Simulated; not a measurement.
# TiSn2Te3: the cost of one run

Method: DFT PBE, scalar-relativistic, plane waves, PAW.

## (1) Starting point

It takes space group P6/mmm (No. 191, hexagonal). Conventional cell: a = 6.210 Å, b = 6.210 Å, c = 5.768 Å, α = 90.00°, β = 90.00°, γ = 120.00°. Around Ti (site symmetry 6/mmm) lie 6 Sn at 3.59 Å. Sn (site symmetry -6m2) has 6 Te at 3.40 Å and 3 Sn at 3.59 Å and 3 Ti at 3.59 Å as nearest neighbours. Around Te (site symmetry mmm) lie 4 Te at 3.11 Å and 4 Sn at 3.40 Å.

Structure file:

```xyz
6
Lattice="6.2102 0.0000 0.0000 -3.1051 5.3782 0.0000 0.0000 0.0000 5.7682" Properties=species:S:1:pos:R:3 pbc="T T T"
Ti    0.0000    0.0000    2.8841
Sn    3.1051    1.7927    2.8841
Sn    0.0000    3.5855    2.8841
Te    3.1051    0.0000    0.0000
Te   -1.5525    2.6891    0.0000
Te    1.5525    2.6891    0.0000
```

The cell was relaxed beforehand at this level, from a database cell with other species swapped in; it is a trial structure. At a tolerance of 0.05 Å it has space group P6/mmm (No. 191); it has 32.11 Å³/atom, an uncorrected energy of +0.58 eV/atom over the elements.

## (2) Electronic structure at the relaxed geometry

Input file input.yaml:

```yaml
crystal:
  lattice:
    - [6.2101878915, 0.0, 0.0]
    - [-3.1050939458, 5.3781804763, 0.0]
    - [0.0, 0.0, 5.7681790076]
  atoms:
    - { symbol: Ti, position: [0.0, 0.0, 0.5], spin: 2.31 }
    - { symbol: Sn, position: [0.6666666667, 0.3333333333, 0.5] }
    - { symbol: Sn, position: [0.3333333333, 0.6666666667, 0.5] }
    - { symbol: Te, position: [0.5, 0.0, 0.0] }
    - { symbol: Te, position: [0.0, 0.5, 0.0] }
    - { symbol: Te, position: [0.5, 0.5, 0.0] }
basis:
  ecutwfc: 420
kpoints:
  mp_grid: { grid: [6, 6, 8] }
  band_path:
    path:
      - [[0.0, 0.0, 0.0], [0.5, 0.0, 0.0], [0.33333333, 0.33333333, 0.0], [0.0, 0.0, 0.0], [0.0, 0.0, 0.5], [0.5, 0.0, 0.5], [0.33333333, 0.33333333, 0.5], [0.0, 0.0, 0.5]]
      - [[0.5, 0.0, 0.5], [0.5, 0.0, 0.0]]
      - [[0.33333333, 0.33333333, 0.5], [0.33333333, 0.33333333, 0.0]]
    npoints: 14
hamiltonian:
  xc: pbe
scf:
  occupations: { method: gaussian, width: 0.1 }
  n_extra_bands: 15
output:
  forces: true
  stress: true
  eigenvalues: true
  populations: true
  dos: { projected: true, de: 0.02, nscf_kmesh: { grid: [8, 8, 10] } }
  bader: true
  write_density: true
  write_potential: true
  elf: true
  volumetric_format: npy
magnetization:
  spin_polarized: true
checkpoint:
  read: start.run
  write: ck
  compress: false
  write_wavefunctions: false
  write_every: 100000
```

Command:

```
dft run input.yaml --threads 1 --pin off --max-ram 2560MiB --backend cpu --events-out ev --progress --plain --runs-dir out
```

What time and memory should one allow on 1 thread of AMD EPYC 9R45 (Zen 5), shared host?

About 3.3 min, with a peak of 2.3 GiB.
